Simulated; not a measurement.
# BaLiB: the cost of one run

Method: DFT PBE, scalar-relativistic, plane waves, PAW.

### Step 1. The starting structure

Symmetry: P4/nmm, No. 129, tetragonal system. The conventional cell has a = 3.921 Å, b = 3.921 Å, c = 6.627 Å, α = 90.00°, β = 90.00°, γ = 90.00°. Ba (site symmetry 4mm) has 4 B at 2.29 Å in its first shell of neighbours. Li (site symmetry 4mm) is surrounded by 5 Ba at 3.02 to 3.05 Å and 4 B at 3.09 Å and 4 Li at 3.34 Å. 

Coordinates:

```
Ba Li B
1.0
     3.92096    0.00000    0.00000
     0.00000    3.92096    0.00000
     0.00000    0.00000    6.62735
Ba Li B
2 2 2
Direct
  0.00000 0.50000 0.18000
  0.50000 0.00000 0.82000
  0.00000 0.50000 0.64000
  0.50000 0.00000 0.36000
  0.00000 0.00000 0.00000
  0.50000 0.50000 0.00000
```

This is candidate A: YClO type (P4/nmm, No. 129).

(A quick probe on a coarse mesh, which set the mesh and smearing, is not shown.)

### Step 3. A loose first relaxation (candidate A)

File input.yaml:

```yaml
crystal:
  lattice:
    - [3.9209551025, 0.0, 0.0]
    - [0.0, 3.9209551025, 0.0]
    - [0.0, 0.0, 6.6273484015]
  atoms:
    - { symbol: Ba, position: [0.0, 0.5, 0.18] }
    - { symbol: Ba, position: [0.5, 0.0, 0.82] }
    - { symbol: Li, position: [0.0, 0.5, 0.64] }
    - { symbol: Li, position: [0.5, 0.0, 0.36] }
    - { symbol: B, position: [0.0, 0.0, 0.0] }
    - { symbol: B, position: [0.5, 0.5, 0.0] }
basis:
  ecutwfc: 420
kpoints:
  mp_grid: { grid: [4, 4, 4] }
hamiltonian:
  xc: pbe
scf:
  occupations: { method: gaussian, width: 0.1 }
  lower_state_search: "off"
output:
  forces: true
  stress: true
  eigenvalues: true
relax:
  adjacent_minimum: "off"
  f_tol: 0.04
  max_steps: 70
  cell: { stress_tol: 0.4 }
```

Started as:

```
> dft run input.yaml --threads 1 --pin off --max-ram 2560MiB --backend cpu --events-out ev --progress --plain --runs-dir out
```

What time and memory should one allow on 1 thread of Arm Neoverse V1, shared host?

About 78 s, with a peak of 0.4 GiB.
